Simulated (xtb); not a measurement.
# Be2H2Cl2 ((HBe-mu-Cl)2) at GFN2-xTB

Aim: the electronic atomisation energy of Be2H2Cl2 ((HBe-mu-Cl)2) at GFN2-xTB, from 4 runs. 

Program for the calculation: xtb 6.7.1.

6 further runs of the same task are left out: 6 set aside as unsound or not needed.

## (1) The molecule

Be2H2Cl2 has 6 atoms, charge 0, and is taken as a singlet. Geometry: a GFN2-xTB relaxation, a rough one for these elements and not checked as a minimum.

Bond lengths: Be1–Cl3 1.950 Å, Cl3–Be4 1.949 Å, Be1–Cl6 1.949 Å, Be4–Cl6 1.948 Å, Be1–H2 1.280 Å, Be4–H5 1.281 Å. Angles: Be1–Cl3–Be4 82.0°, Cl3–Be1–Cl6 97.9°, Cl3–Be4–Cl6 98.0°, Be1–Cl6–Be4 82.1°, H2–Be1–Cl3 131.0°, H2–Be1–Cl6 131.0°, Cl3–Be4–H5 131.0°, H5–Be4–Cl6 131.0°.

## (2) Energy and gradient at GFN2-xTB

The input, start.xyz:

```xyz
6
Be2Cl2H2
Be     0.61179    -0.36740    -1.06181
H      1.21699    -0.73720    -2.12753
Cl    -0.22280     1.32958    -0.58739
Be    -0.61103     0.36718     1.06179
H     -1.21784     0.73663     2.12715
Cl     0.22289    -1.32879     0.58779
```

On the command line:

```bash
$ xtb -c 0 -u 0 --grad --gfn 2 --json -- start.xyz > xtb.out 2> xtb.err
```

Standard output:

```text
* xtb version 6.7.1
   ID    Z sym.   atoms
    1    4 Be     1, 4
    2    1 H      2, 5
    3   17 Cl     3, 6

           -------------------------------------------------
          |                Calculation Setup                |
           -------------------------------------------------

          program call               : xtb -c 0 -u 0 --grad --gfn 2 --json -- start.xyz
          coordinate file            : start.xyz
          omp threads                :                     1

molecular fragmentation (1/2 indicates fragments):
111112
# atoms in fragment 1/2:     5     1
 fragment masses (1/2) :       55.49       35.45
CMA distance (Bohr)    :   4.553
constraining FC (au)   :  0.0500

           -------------------------------------------------
          |                 G F N 2 - x T B                 |
           -------------------------------------------------

      * Hamiltonian:
        H0-scaling (s, p, d)           1.850000    2.230000    2.230000
        zeta-weighting                 0.500000
      * Dispersion:
        s8                             2.700000
        a1                             0.520000
        a2                             5.000000
        s9                             5.000000
      * Repulsion:
        kExp                           1.500000    1.000000
        rExp                           1.000000
      * Coulomb:
        alpha                          2.000000
        third order                    shell-resolved
        anisotropic                    true
        a3                             3.000000
        a5                             4.000000
        cn-shift                       1.200000
        cn-exp                         4.000000
        max-rad                        5.000000

          ...................................................
          :                      SETUP                      :
          :.................................................:
          :  # basis functions                  30          :
          :  # atomic orbitals                  28          :
          :  # shells                           12          :
          :  # electrons                        20          :
          :  max. iterations                   250          :
          :  Hamiltonian                  GFN2-xTB          :
          :  restarted?                      false          :
          :  GBSA solvation                  false          :
          :  PC potential                    false          :
          :  electronic temp.          300.0000000     K    :
          :  accuracy                    1.0000000          :
          :  -> integral cutoff          0.2500000E+02      :
          :  -> integral neglect         0.1000000E-07      :
          :  -> SCF convergence          0.1000000E-05 Eh   :
          :  -> wf. convergence          0.1000000E-03 e    :
          :  Broyden damping             0.4000000          :
          :  net charge                          0          :
          :  unpaired electrons                  0          :
          ...................................................

 iter      E             dE          RMSdq      gap      omega  full diag
   1    -10.8427307 -0.108427E+02  0.139E+01    2.04       0.0  T
   2    -10.7592828  0.834479E-01  0.927E+00    9.69       1.0  T
   3    -11.6666212 -0.907338E+00  0.727E+00    4.81       1.0  T
   4    -11.4965309  0.170090E+00  0.525E+00    3.81       1.0  T
   5    -11.7014269 -0.204896E+00  0.158E+00    6.37       1.0  T
   6    -11.7049102 -0.348324E-02  0.119E+00    6.34       1.0  T
   7    -11.7117036 -0.679341E-02  0.524E-01    6.08       1.0  T
   8    -11.7121655 -0.461899E-03  0.441E-01    6.04       1.0  T
   9    -11.7129663 -0.800789E-03  0.256E-01    5.77       1.0  T
  10    -11.7129666 -0.378843E-06  0.231E-01    5.77       1.0  T
  11    -11.7132374 -0.270722E-03  0.826E-02    5.83       1.0  T
  12    -11.7132638 -0.264568E-04  0.368E-02    5.85       1.1  T
  13    -11.7132706 -0.679102E-05  0.108E-02    5.86       3.8  T
  14    -11.7132712 -0.628918E-06  0.609E-04    5.86      67.1  T
  15    -11.7132712 -0.195593E-08  0.331E-04    5.86     123.5  T

   *** convergence criteria satisfied after 15 iterations ***

         #    Occupation            Energy/Eh            Energy/eV
      -------------------------------------------------------------
         1        2.0000           -1.0807026             -29.4074
       ...           ...                  ...                  ...
         4        2.0000           -0.4971002             -13.5268
         5        2.0000           -0.4891550             -13.3106
         6        2.0000           -0.4790492             -13.0356
         7        2.0000           -0.4718974             -12.8410
         8        2.0000           -0.4563843             -12.4188
         9        2.0000           -0.4504746             -12.2580
        10        2.0000           -0.4438817             -12.0786 (HOMO)
        11                         -0.2284399              -6.2162 (LUMO)
        12                         -0.2019965              -5.4966
        13                         -0.0407179              -1.1080
        14                         -0.0347805              -0.9464
        15                         -0.0144950              -0.3944
       ...                                ...                  ...
        28                          0.8011526              21.8005
      -------------------------------------------------------------
                  HL-Gap            0.2154418 Eh            5.8625 eV
             Fermi-level           -0.3361608 Eh           -9.1474 eV

 SCC (total)                   0 d,  0 h,  0 min,  0.005 sec
 SCC setup                      ...        0 min,  0.000 sec (  1.498%)
 Dispersion                     ...        0 min,  0.000 sec (  0.597%)
 classical contributions        ...        0 min,  0.000 sec (  0.303%)
 integral evaluation            ...        0 min,  0.001 sec ( 13.209%)
 iterations                     ...        0 min,  0.003 sec ( 55.396%)
 molecular gradient             ...        0 min,  0.001 sec ( 27.131%)
 printout                       ...        0 min,  0.000 sec (  1.657%)

         :::::::::::::::::::::::::::::::::::::::::::::::::::::
         ::                     SUMMARY                     ::
         :::::::::::::::::::::::::::::::::::::::::::::::::::::
         :: total energy             -11.681564126128 Eh    ::
         :: gradient norm              0.000579087217 Eh/a0 ::
         :: HOMO-LUMO gap              5.862471129983 eV    ::
         ::.................................................::
         :: SCC energy               -11.713270920486 Eh    ::
         :: -> isotropic ES           -0.075109493903 Eh    ::
         :: -> anisotropic ES          0.005302444626 Eh    ::
         :: -> anisotropic XC         -0.017929270005 Eh    ::
         :: -> dispersion             -0.003631549922 Eh    ::
         :: repulsion energy           0.031706794358 Eh    ::
         :: add. restraining           0.000000000000 Eh    ::
         :: total charge              -0.000000000000 e     ::
         :::::::::::::::::::::::::::::::::::::::::::::::::::::

           -------------------------------------------------
          |                Property Printout                |
           -------------------------------------------------

    * Orbital Energies and Occupations

         #    Occupation            Energy/Eh            Energy/eV
      -------------------------------------------------------------
         1        2.0000           -1.0807026             -29.4074
         2        2.0000           -1.0756301             -29.2694
         3        2.0000           -0.5072671             -13.8034
         4        2.0000           -0.4971002             -13.5268
         5        2.0000           -0.4891550             -13.3106
         6        2.0000           -0.4790492             -13.0356
         7        2.0000           -0.4718974             -12.8410
         8        2.0000           -0.4563843             -12.4188
         9        2.0000           -0.4504746             -12.2580
        10        2.0000           -0.4438817             -12.0786 (HOMO)
        11                         -0.2284399              -6.2162 (LUMO)
        12                         -0.2019965              -5.4966
        13                         -0.0407179              -1.1080
        14                         -0.0347805              -0.9464
        15                         -0.0144950              -0.3944
        16                         -0.0122587              -0.3336
        17                         -0.0066389              -0.1807
        18                         -0.0059110              -0.1608
        19                         -0.0051605              -0.1404
        20                         -0.0032142              -0.0875
        21                          0.0006545               0.0178
       ...                                ...                  ...
        28                          0.8011526              21.8005
      -------------------------------------------------------------
                  HL-Gap            0.2154418 Eh            5.8625 eV
             Fermi-level           -0.3361608 Eh           -9.1474 eV

     #   Z          covCN         q      C6AA      α(0)
     1   4 Be       2.814     0.574    13.019     8.330
     2   1 H        0.886    -0.177     9.224     4.754
     3  17 Cl       1.634    -0.397   112.137    16.201
     4   4 Be       2.814     0.574    13.018     8.330
     5   1 H        0.886    -0.177     9.231     4.755
     6  17 Cl       1.634    -0.397   112.129    16.200

 Mol. C6AA /au·bohr⁶  :       1137.500109
 Mol. C8AA /au·bohr⁸  :      40496.137366
 Mol. α(0) /au        :         58.569880

Wiberg/Mayer (AO) data.
largest (>0.10) Wiberg bond orders for each atom

 ---------------------------------------------------------------------------
     #   Z sym  total        # sym  WBO       # sym  WBO       # sym  WBO
 ---------------------------------------------------------------------------
     1   4 Be   2.027 --     2 H    0.950     6 Cl   0.508     3 Cl   0.507
     2   1 H    0.969 --     1 Be   0.950
     3  17 Cl   1.057 --     4 Be   0.508     1 Be   0.507
     4   4 Be   2.027 --     5 H    0.950     3 Cl   0.508     6 Cl   0.507
     5   1 H    0.969 --     4 Be   0.950
     6  17 Cl   1.057 --     1 Be   0.508     4 Be   0.507
 ---------------------------------------------------------------------------

Topologies differ in total number of bonds
Writing topology from bond orders to xtbtopo.mol

molecular dipole:
                 x           y           z       tot (Debye)
 q only:        0.001      -0.001      -0.000
   full:        0.002      -0.001       0.000       0.005
molecular quadrupole (traceless):
                xx          xy          yy          xz          yz          zz
 q only:        3.128       1.577      -3.874       0.350       2.757       0.746
  q+dip:        4.351       3.326      -0.181       5.710      -0.697      -4.170
   full:        5.296       4.054      -0.128       7.012      -0.936      -5.168

           -------------------------------------------------
          | TOTAL ENERGY              -11.681564126128 Eh   |
          | GRADIENT NORM               0.000579087217 Eh/α |
          | HOMO-LUMO GAP               5.862471129983 eV   |
           -------------------------------------------------

------------------------------------------------------------------------
------------------------------------------------------------------------
 total:
 * wall-time:     0 d,  0 h,  0 min,  0.015 sec
 *  cpu-time:     0 d,  0 h,  0 min,  0.015 sec
 * ratio c/w:     1.000 speedup
 SCF:
 * wall-time:     0 d,  0 h,  0 min,  0.005 sec
 *  cpu-time:     0 d,  0 h,  0 min,  0.005 sec
 * ratio c/w:     1.000 speedup
```

Standard error:

```text
normal termination of xtb
```

Wall time 0.043 s (1 thread of Intel Xeon Platinum 8375C at 2.90GHz (Ice Lake), shared host).

## (3) The Be atom: a single-point energy at GFN2-xTB

The input, input.xyz:

```xyz
1
start
Be     0.000000     0.000000     0.000000
```

Run the same way, it converges to -0.56911 Eh (log not shown).

## (4) The Cl atom: a single-point energy at GFN2-xTB

The input, coord:

```
$coord
      0.000000000000      0.000000000000      0.000000000000  cl
$end
```

Run the same way, it converges to -4.48253 Eh (log not shown).

## (5) The H atom: a single-point energy at GFN2-xTB

The input, xcontrol:

```
$chrg 0
$spin 1
$end
```

The input, mol.coord:

```
$coord
      0.000000000000      0.000000000000      0.000000000000  h
$end
```

Run the same way, it converges to -0.39348 Eh (log not shown).

## (6) What came out

Level: GFN2-xTB.

```
                                quantity         value
                  molecule: total energy  -11.68156 Eh
                 molecule: dipole moment        0.01 D
                   molecule: HOMO energy     -12.08 eV
                   molecule: LUMO energy      -6.22 eV
                 molecule: HOMO–LUMO gap       5.86 eV
             molecule: dispersion energy  -9.53 kJ/mol
      molecule: largest force on an atom    0.017 eV/Å
molecule: mean polarisability (D4 model)    58.6 bohr³
                   Be atom: total energy   -0.56911 Eh
                  Be atom: dipole moment        0.00 D
                    Be atom: HOMO energy      -7.74 eV
                    Be atom: LUMO energy      -3.13 eV
                  Be atom: HOMO–LUMO gap       4.61 eV
 Be atom: mean polarisability (D4 model)    42.8 bohr³
                   Cl atom: total energy   -4.48253 Eh
                  Cl atom: dipole moment        0.00 D
    Cl atom: HOMO energy (partly filled)     -12.67 eV
                    Cl atom: LUMO energy      -0.24 eV
 Cl atom: mean polarisability (D4 model)    14.7 bohr³
                    H atom: total energy   -0.39348 Eh
                   H atom: dipole moment        0.00 D
     H atom: HOMO energy (partly filled)     -10.71 eV
  H atom: mean polarisability (D4 model)     5.0 bohr³
           electronic atomisation energy     21.533 eV
```

**Reading.** The method runs without spin polarisation, so open shells lack the exchange term that lowers high spin: such energies come out too high. Taking the molecule apart into free atoms costs 21.53 eV (2078 kJ/mol), before zero-point energy and without spin-orbit coupling. Tight-binding and semi-empirical models aren't fitted to free atoms, so this value can be far from the true one.
